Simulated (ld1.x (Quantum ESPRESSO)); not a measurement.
# Nd: generating and testing a PAW potential

Task: generate the file, and judge it by its errors in other configurations, its logarithmic derivatives, its ghosts and its cutoff.

Program: ld1.x (Quantum ESPRESSO) 7.5. Reference atom: LDA (PW92), scalar-relativistic, spherical and spin-unpolarised. All values are calculated.

## Step 1: Starting point

The settings as typed:

- element: neodymium (Nd, Z = 60)
- type: PAW
- frozen core: [Kr] 4d10
- valence charge: 14
- reference configuration: 4f4 5s2 5p6 5d0 6s2 6p0
- partial waves: 5s (bound): rcut 1.90, rcutus 2.10 bohr; 6s (bound): rcut 1.90, rcutus 2.10 bohr; 5p (bound): rcut 2.25, rcutus 2.80 bohr; 6p (bound, empty): rcut 2.25, rcutus 2.80 bohr; 5d (bound, empty): rcut 3.05, rcutus 3.70 bohr; 5d channel at 3.85 Ry: rcut 3.05, rcutus 3.70 bohr; 4f (bound): rcut 1.60, rcutus 1.70 bohr; 4f channel at 0.95 Ry: rcut 1.60, rcutus 1.70 bohr
- local potential: all-electron potential smoothed inside 2.90 bohr (lloc = -1)
- core correction: Bessel-smoothed model core, default radius (core density twice the valence density)
- augmentation charge: PSQ, inside the norm-conserving radii

An earlier all-electron run gives the scale for the radii.

All-electron outer shells of the reference configuration (LDA (PW92), scalar-relativistic, ld1.x):

```tsv
shell	level (eV)	outermost node (bohr)	outermost maximum (bohr)
4p	-225.46	0.32	0.59
4d	-116.56	0.29	0.62
5s	-40.58	0.72	1.32
5p	-22.16	0.77	1.50
6s	-3.63	1.77	3.74
5d	-2.06	0.88	2.27
4f	-1.94	–	0.67
6p	-1.28	2.13	5.04
```

## Step 2: Generation

Nd.in

```
 &input
   title='Nd', zed=60., rel=1, dft='PW', iswitch=3,
   config='[Xe] 4f4 5d0 6s2 6p0',
   nld=4, rlderiv=4.00, eminld=-5.0, emaxld=5.0, deld=0.02
 /
 &inputp
   pseudotype=3, lpaw=.true., tm=.true., lloc=-1, rcloc=2.90,
   nlcc=.true., new_core_ps=.true.,
   which_augfun='PSQ', rmatch_augfun_nc=.true.,
   file_pseudopw='Nd.UPF', file_wfcaegen='ae.wfc', file_wfcncgen='nc.wfc', file_beta='beta', file_chi='chi', file_wfcusgen='us.wfc'
 /
8
5S  1  0   2.00   0.00  1.90  2.10  0.0
6S  2  0   2.00   0.00  1.90  2.10  0.0
5P  2  1   6.00   0.00  2.25  2.80  0.0
6P  3  1   0.00   0.00  2.25  2.80  0.0
5D  3  2   0.00   0.00  3.05  3.70  0.0
5D  3  2   0.00   3.85  3.05  3.70  0.0
4F  4  3   4.00   0.00  1.60  1.70  0.0
4F  4  3   0.00   0.95  1.60  1.70  0.0
 &test
   configts(1)='4f4 5s2 5p6 5d0 6s2 6p0'
 /
```

Run with:

```console
$ ld1.x < Nd.in > Nd.out
```

The output, Nd.out (without the banner and most projector matrices):

```text
     Program LD1 v.7.5
     --------------------------- All-electron run ----------------------------

     Nd
     scalar relativistic calculation

     atomic number is 60.00
     dft =PW   lsd =0 sic =0 latt =0  beta=0.20 tr2=1.0E-14
     Exchange-correlation= PW
                           (   1   4   0   0   0   0   0)
     mesh =1257 r(mesh) = 100.04854 a.u. xmin = -7.00 dx = 0.01250
     1 Ry =  13.60569312 eV, c = 137.03599908

     n l     nl                  e(Ry)          e(Ha)          e(eV)
     1 0     1S 1( 2.00)     -3186.9325     -1593.4662    -43360.4251
     2 0     2S 1( 2.00)      -515.5423      -257.7711     -7014.3100
     2 1     2P 1( 6.00)      -461.0799      -230.5399     -6273.3114
     3 0     3S 1( 2.00)      -111.8095       -55.9048     -1521.2458
     3 1     3P 1( 6.00)       -94.6329       -47.3165     -1287.5463
     4 0     4S 1( 2.00)       -22.2005       -11.1003      -302.0536
     4 1     4P 1( 6.00)       -16.5707        -8.2853      -225.4557
     3 2     3D 1(10.00)       -70.7455       -35.3727      -962.5415
     5 0     5S 1( 2.00)        -2.9824        -1.4912       -40.5769
     5 1     5P 1( 6.00)        -1.6290        -0.8145       -22.1639
     4 2     4D 1(10.00)        -8.5672        -4.2836      -116.5621
     4 3     4F 1( 4.00)        -0.1425        -0.0713        -1.9394
     5 2     5D 1( 0.00)        -0.1511        -0.0756        -2.0559
     6 0     6S 1( 2.00)        -0.2671        -0.1336        -3.6345
     6 1     6P 1( 0.00)        -0.0939        -0.0469        -1.2773

     final scf error:  2.0E-15 reached in  30 iterations

     Etot =  -19234.194584 Ry,   -9617.097292 Ha, -261694.548981 eV

     Ekin =   20467.362726 Ry,   10233.681363 Ha,  278472.656284 eV
     Encl =  -46729.321453 Ry,  -23364.660726 Ha, -635784.807535 eV
     Eh   =    7458.190375 Ry,    3729.095187 Ha,  101473.849495 eV
     Exc  =    -430.426232 Ry,    -215.213116 Ha,   -5856.247225 eV

     normalization and overlap integrals

     s(1S/1S) =  1.000000  <r> =   0.0236  <r2> =    0.0008  r(max) =   0.0151
     s(2S/2S) =  1.000000  <r> =   0.1010  <r2> =    0.0120  r(max) =   0.0857
     s(2P/2P) =  1.000000  <r> =   0.0888  <r2> =    0.0096  r(max) =   0.0693
     s(3S/3S) =  1.000000  <r> =   0.2667  <r2> =    0.0812  r(max) =   0.2449
     s(3P/3P) =  1.000000  <r> =   0.2647  <r2> =    0.0812  r(max) =   0.2389
     s(4S/4S) =  1.000000  <r> =   0.6076  <r2> =    0.4168  r(max) =   0.5659
     s(4P/4P) =  1.000000  <r> =   0.6435  <r2> =    0.4712  r(max) =   0.5875
     s(3D/3D) =  1.000000  <r> =   0.2418  <r2> =    0.0689  r(max) =   0.1956
     s(5S/5S) =  1.000000  <r> =   1.4712  <r2> =    2.4371  r(max) =   1.3240
     s(5P/5P) =  1.000000  <r> =   1.7308  <r2> =    3.4103  r(max) =   1.5003
     s(4D/4D) =  1.000000  <r> =   0.7075  <r2> =    0.5812  r(max) =   0.6176
     s(4F/4F) =  1.000001  <r> =   1.1268  <r2> =    1.8293  r(max) =   0.6657
     s(5D/5D) =  1.000000  <r> =   3.2834  <r2> =   13.3693  r(max) =   2.2663
     s(6S/6S) =  1.000000  <r> =   4.3755  <r2> =   21.7339  r(max) =   3.7365
     s(6P/6P) =  1.000000  <r> =   6.0387  <r2> =   41.7721  r(max) =   5.0438

     ------------------------ End of All-electron run ------------------------

     --------------------- Generating PAW atomic setup --------------------

      Generating local potential from pseudized AE potential:
      Matching radius rcloc =   2.9000

      Local pseudo, rcloc= 2.874 Estimated cut-off energy=     2.99 Ry

      Computing core charge for nlcc:

       r > 0.99 : true rho core
      Core charge pseudized with two Bessel functions
      Integrated core pseudo-charge :  23.47
      Wfc-us  5S rcutus= 2.076  Estimated cut-off energy=    12.34 Ry
      Wfc-us  6S rcutus= 2.076  Estimated cut-off energy=    23.56 Ry
      Wfc-us  5P rcutus= 2.803  Estimated cut-off energy=    10.91 Ry
      Wfc-us  6P rcutus= 2.803  Estimated cut-off energy=    20.26 Ry
      Wfc-us  5D rcutus= 3.690  Estimated cut-off energy=     8.44 Ry
      Wfc-us  5D rcutus= 3.690  Estimated cut-off energy=    13.13 Ry
      Wfc-us  4F rcutus= 1.700  Estimated cut-off energy=    54.86 Ry
      Wfc-us  4F rcutus= 1.700  Estimated cut-off energy=    88.47 Ry

     Required augmentation: PSQ   radius:    3.700000

     Q pseudized with Bessel functions
     Expected ecutrho=     233.6046 due to l1=  3   l2=  3

     Estimated PAW energy = -523.135821 Ryd

     The PAW screened D coefficients
     1.90886     0.67707     0.00000     0.00000     0.00000     0.00000
     0.00000     0.00000
     0.67707     0.20767     0.00000     0.00000     0.00000     0.00000
     0.00000     0.00000
     0.00000     0.00000    -0.70254     0.08445     0.00000     0.00000
     0.00000     0.00000
     0.00000     0.00000     0.08445    -0.06567     0.00000     0.00000
     0.00000     0.00000
     0.00000     0.00000     0.00000     0.00000    -0.11483     0.06430
     0.00000     0.00000
     0.00000     0.00000     0.00000     0.00000     0.06430     0.53832
     0.00000     0.00000
     0.00000     0.00000     0.00000     0.00000     0.00000     0.00000
    -2.38462    -1.68678
     0.00000     0.00000     0.00000     0.00000     0.00000     0.00000
    -1.68678    -2.11056

     The PAW descreened D coefficients (US)
    -1.80228    -0.63358     0.00000     0.00000     0.00000     0.00000
     0.00000     0.00000
    -0.63358    -0.24292     0.00000     0.00000     0.00000     0.00000
     0.00000     0.00000
     0.00000     0.00000    -0.13724    -0.39768     0.00000     0.00000
     0.00000     0.00000
     0.00000     0.00000    -0.39768    -1.29379     0.00000     0.00000
     0.00000     0.00000
     0.00000     0.00000     0.00000     0.00000     0.28850     0.89424
     0.00000     0.00000
     0.00000     0.00000     0.00000     0.00000     0.89424     1.28383
     0.00000     0.00000
     0.00000     0.00000     0.00000     0.00000     0.00000     0.00000
     0.51961    -0.19530
     0.00000     0.00000     0.00000     0.00000     0.00000     0.00000
    -0.19530    -1.50452

     ------------------- End of pseudopotential generation -------------------

     [... the all-electron block is printed once more ...]


     Computing logarithmic derivative in   4.00252
     Computing logarithmic derivative in   4.00252
     Computing the partial wave expansion
     R is outside the sphere for l=    0 j= 0.00
     R is outside the sphere for l=    0 j= 0.00
     R is outside the sphere for l=    1 j= 0.00
     R is outside the sphere for l=    1 j= 0.00
     R is outside the sphere for l=    2 j= 0.00
     R is outside the sphere for l=    2 j= 0.00
     R is outside the sphere for l=    3 j= 0.00
     R is outside the sphere for l=    3 j= 0.00

     ---------------------- Testing the pseudopotential ----------------------

     Nd
     scalar relativistic calculation

     atomic number is 60.00   valence charge is 14.00
     dft = SLA  PW   NOGX NOGC   lsd =0 sic =0 latt =0  beta=0.20 tr2=1.0E-14
     mesh =1257 r(mesh) = 100.04854 xmin = -7.00 dx = 0.01250

     n l     nl             e AE (Ry)        e PS (Ry)    De AE-PS (Ry)
     4 3     4F   1( 4.00)       -0.14255       -0.14262        0.00007
     1 0     5S   1( 2.00)       -2.98235       -2.98242        0.00006
     2 1     5P   1( 6.00)       -1.62902       -1.62907        0.00006
     3 2     5D   1( 0.00)       -0.15111       -0.15114        0.00003
     2 0     6S   1( 2.00)       -0.26713       -0.26716        0.00003
     3 1     6P   1( 0.00)       -0.09388       -0.09388        0.00000

     eps = 6.4E-15  iter =  6

     Etot =  -19234.194584 Ry,   -9617.097292 Ha, -261694.548981 eV
     Etotps =  -523.135823 Ry,    -261.567912 Ha,   -7117.625474 eV

     Ekin =     222.948770 Ry,     111.474385 Ha,    3033.372546 eV
     Encl =    -417.137204 Ry,    -208.568602 Ha,   -5675.440794 eV
     Ehrt =     101.478858 Ry,      50.739429 Ha,    1380.690204 eV
     Ecxc =    -430.426247 Ry,    -215.213124 Ha,   -5856.247429 eV
     (Ecc =     -72.029116 Ry,     -36.014558 Ha,    -980.006044 eV)

     ---------------------- End of pseudopotential test ----------------------
```

Wall time 1.9 s (1 thread of Neoverse-V1, shared host). This counts the later configuration tests of the new file too.

Partial waves on a coarse radial grid (AE all-electron, PS pseudo):

| r (bohr) | 5d AE | 5d PS |
| --- | --- | --- |
| 0.185 | 0.1385 | 0.0008 |
| 0.370 | -0.1340 | 0.0064 |
| 0.555 | -0.2351 | 0.0207 |
| 0.740 | -0.1304 | 0.0467 |
| 0.925 | 0.0419 | 0.0853 |
| 1.110 | 0.2071 | 0.1359 |
| 1.295 | 0.3398 | 0.1959 |
| 1.480 | 0.4367 | 0.2616 |
| 1.665 | 0.5022 | 0.3281 |
| 1.850 | 0.5427 | 0.3906 |
| 2.035 | 0.5642 | 0.4447 |
| 2.220 | 0.5717 | 0.4870 |
| 2.405 | 0.5693 | 0.5156 |
| 2.590 | 0.5598 | 0.5303 |
| 2.775 | 0.5456 | 0.5323 |
| 2.960 | 0.5283 | 0.5239 |
| 3.145 | 0.5090 | 0.5084 |
| 3.330 | 0.4885 | 0.4887 |
| 3.515 | 0.4675 | 0.4675 |
| 3.700 | 0.4462 | 0.4462 |
| 3.885 | 0.4250 | 0.4250 |
| 4.070 | 0.4041 | 0.4041 |
| 4.255 | 0.3835 | 0.3835 |
| 4.440 | 0.3635 | 0.3635 |
| 4.625 | 0.3440 | 0.3440 |
| 4.810 | 0.3251 | 0.3251 |

## Step 3: Transferability test

Nd.test.in

```
 &input
   title='Nd', zed=60., rel=1, dft='PW', iswitch=2,
   config='[Xe] 4f4 5d0 6s2 6p0'
 /
 &test
   file_pseudo='Nd.UPF', nconf=10,
   configts(1)='4f4 5s2 5p6 5d0 6s2 6p0',
   configts(2)='4f4 5s2 5p6 5d0 6s1 6p0',
   configts(3)='4f4 5s2 5p6 5d0 6s0 6p0',
   configts(4)='4f3 5s2 5p6 5d0 6s0 6p0',
   configts(5)='4f2 5s2 5p6 5d0 6s0 6p0',
   configts(6)='4f3 5s2 5p6 5d1 6s2 6p0',
   configts(7)='4f4 5s2 5p6 5d0 6s0 6p1',
   configts(8)='4f3 5s2 5p6 5d1 6s1 6p0',
   configts(9)='4f4 5s2 5p6 5d0 6s2 6p0', lsdts(9)=1,
   configts(10)='4f4 5s2 5p6 5d0 6s1 6p0', lsdts(10)=1
 /
```

Run with:

```console
$ ld1.x < Nd.test.in > Nd.test.out
```

Nd.test.out, the pseudopotential blocks:

```text
     ---------------------- Testing the pseudopotential ----------------------

     Nd
     scalar relativistic calculation

     atomic number is 60.00   valence charge is 14.00
     dft =SLA  PW   NOGX NOGC   lsd =0 sic =0 latt =0  beta=0.20 tr2=1.0E-14
     mesh =1257 r(mesh) = 100.04854 xmin = -7.00 dx = 0.01250

     n l     nl             e AE (Ry)        e PS (Ry)    De AE-PS (Ry)
     4 3     4F   1( 4.00)       -0.14255       -0.14262        0.00007
     1 0     5S   1( 2.00)       -2.98235       -2.98242        0.00006
     2 1     5P   1( 6.00)       -1.62902       -1.62907        0.00006
     3 2     5D   1( 0.00)       -0.15111       -0.15114        0.00003
     2 0     6S   1( 2.00)       -0.26713       -0.26716        0.00003
     3 1     6P   1( 0.00)       -0.09388       -0.09388        0.00000

     eps = 6.5E-15  iter =  6

     Etot =  -19234.194584 Ry,   -9617.097292 Ha, -261694.548981 eV
     Etotps =  -523.135823 Ry,    -261.567912 Ha,   -7117.625474 eV

     Ekin =     222.948770 Ry,     111.474385 Ha,    3033.372546 eV
     Encl =    -417.137205 Ry,    -208.568602 Ha,   -5675.440795 eV
     Ehrt =     101.478858 Ry,      50.739429 Ha,    1380.690204 eV
     Ecxc =    -430.426247 Ry,    -215.213124 Ha,   -5856.247429 eV
     (Ecc =     -72.029116 Ry,     -36.014558 Ha,    -980.006044 eV)

     ---------------------- End of pseudopotential test ----------------------

     ---------------------- Testing the pseudopotential ----------------------

     Nd
     [...]
     n l     nl             e AE (Ry)        e PS (Ry)    De AE-PS (Ry)
     4 3     4F   1( 4.00)       -0.58186       -0.58112       -0.00074
     1 0     5S   1( 2.00)       -3.42683       -3.42666       -0.00016
     2 1     5P   1( 6.00)       -2.07189       -2.07180       -0.00009
     3 2     5D   1( 0.00)       -0.55350       -0.55334       -0.00016
     2 0     6S   1( 1.00)       -0.62104       -0.62104       -0.00000
     3 1     6P   1( 0.00)       -0.39523       -0.39527        0.00004

     eps = 8.8E-17  iter =  9

     Etot =  -19233.754247 Ry,   -9616.877123 Ha, -261688.557883 eV
     Etotps =  -522.695315 Ry,    -261.347658 Ha,   -7111.632059 eV
     dEtot_ae =       0.440338 Ry
     dEtot_ps =       0.440508 Ry,   Delta E=      -0.000170 Ry

     [...]
     ---------------------- End of pseudopotential test ----------------------

     ---------------------- Testing the pseudopotential ----------------------

     Nd
     [...]
     n l     nl             e AE (Ry)        e PS (Ry)    De AE-PS (Ry)
     4 3     4F   1( 4.00)       -1.09207       -1.09051       -0.00156
     1 0     5S   1( 2.00)       -3.94323       -3.94288       -0.00035
     2 1     5P   1( 6.00)       -2.58370       -2.58350       -0.00021
     3 2     5D   1( 0.00)       -1.00767       -1.00675       -0.00092
     2 0     6S   1( 0.00)       -0.98535       -0.98544        0.00009
     3 1     6P   1( 0.00)       -0.69814       -0.69863        0.00049

     eps = 9.3E-16  iter = 10

     Etot =  -19232.946895 Ry,   -9616.473447 Ha, -261677.573301 eV
     Etotps =  -521.887702 Ry,    -260.943851 Ha,   -7100.643915 eV
     dEtot_ae =       1.247689 Ry
     dEtot_ps =       1.248122 Ry,   Delta E=      -0.000432 Ry

     [...]
     ---------------------- End of pseudopotential test ----------------------
```

7 tests gave no usable energy difference (4f3 5s2 5p6 5d0 6s0 6p0; 4f2 5s2 5p6 5d0 6s0 6p0; 4f3 5s2 5p6 5d1 6s2 6p0; 4f4 5s2 5p6 5d0 6s0 6p1; others); the test run stopped with "negative rho".

Energies count from the reference configuration 4f4 5s2 5p6 5d0 6s2 6p0; the error is all-electron less pseudo.

```csv
valence configuration,charge,ΔE all-electron (eV),error AE − PS (meV)
4f4 5s2 5p6 5d0 6s1 6p0,+1,5.991,-2.3
4f4 5s2 5p6 5d0 6s0 6p0,+2,16.976,-5.9
```

## Step 4: Does it scatter like the atom?

Taken from the files of the generation run. The phase is arctan(r·u′/u) with u = r·R, unwrapped, with energies in Ry. A pole is an energy at which the radial function vanishes at the test radius. The pseudo phase is shifted by a multiple of π to meet the all-electron one at the reference energy. Levels narrower than the energy grid can be missing from the poles. Left out: s, where the overlap operator is not positive , so their phases aren't trusted. The last column is the largest difference on the grid between −1 and +1 Ry.

| channel | radius (bohr) | reference (Ry) | poles AE | poles PS | window around the reference with phases within 0.05 rad (Ry) | largest difference near zero (rad) |
| --- | --- | --- | --- | --- | --- | --- |
| p | 4.00 | -0.09 | -1.60, 1.40 | -1.60, 1.20, 3.10 | below 1.3 | 0.026 |
| d | 4.00 | -0.15 | 0.12, 2.81 | 0.13, 2.84 | below 0.8 | 0.099 |
| f | 4.00 | -0.14 | -0.12, 1.86, 4.95 | -0.12, 1.86 | below 3.0 | 0.000 |

Phases (rad) along the scan:

| E (Ry) | d AE | d PS | f AE | f PS |
| --- | --- | --- | --- | --- |
| -5.00 | 1.458 | 1.458 | 1.462 | 1.462 |
| -4.48 | 1.451 | 1.452 | 1.457 | 1.457 |
| -3.96 | 1.444 | 1.444 | 1.450 | 1.450 |
| -3.44 | 1.434 | 1.434 | 1.442 | 1.442 |
| -2.92 | 1.422 | 1.422 | 1.432 | 1.432 |
| -2.40 | 1.405 | 1.406 | 1.420 | 1.420 |
| -1.88 | 1.382 | 1.383 | 1.403 | 1.403 |
| -1.36 | 1.343 | 1.345 | 1.380 | 1.380 |
| -0.84 | 1.260 | 1.263 | 1.342 | 1.342 |
| -0.32 | 0.683 | 0.689 | 1.253 | 1.253 |
| 0.20 | -1.628 | -1.621 | -1.971 | -1.971 |
| 0.72 | -1.910 | -1.876 | -2.776 | -2.776 |
| 1.24 | -3.128 | -2.769 | -4.426 | -4.426 |
| 1.76 | -4.437 | -4.384 | -4.686 | -4.686 |
| 2.28 | -4.629 | -4.616 | -4.816 | -4.814 |
| 2.80 | -4.712 | -4.707 | -5.035 | -5.022 |
| 3.32 | -4.775 | -4.774 | -6.920 | -6.755 |
| 3.84 | -4.854 | -4.854 | -7.665 | -7.643 |
| 4.36 | -5.048 | -5.040 | -7.787 | -7.774 |
| 4.88 | -6.704 | -6.459 | -7.848 | -7.835 |

## Step 5: Plane-wave convergence, by spherical Bessel functions

This step uses the generator's waves and projectors in a separate script. Basis: spherical Bessel functions vanishing at 20 bohr, q² up to the cutoff; potential fixed at the reference.

No cutoffs are read. The overlap operator is not positive in s (lowest eigenvalue -0.369), so the test is not defined there. The ghost test is not conclusive.

## Step 6: What came out

| quantity | value |
| --- | --- |
| cutoffs | not determined |
| bound ghosts | not determined |
| largest test error (AE − PS) | -5.9 meV, for 4f4 5s2 5p6 5d0 6s0 6p0 (7 tests unsolved) |
| largest phase difference near zero energy, channels read | 0.099 rad |
| lowest eigenvalue of the overlap (Bessel basis) | -0.369 (s) |
| density cutoff estimated by the generator | 234 Ry |

**Reading.** The overlap operator is not positive definite in s, so a plane-wave run would break down once the basis is large enough. The worst unpolarised test, 4f4 5s2 5p6 5d0 6s0 6p0, is off by 5.9 meV on 17.0 eV; by total energies transferability rates as good where solved. The test run broke off, so later configurations gave nothing; the verdict rests on few tests. No cutoffs are read. Ghosts could not be judged. Near zero energy the largest phase difference among the channels read is 0.10 rad, in the d channel. These are tests on the free atom; a crystal test is still owed.
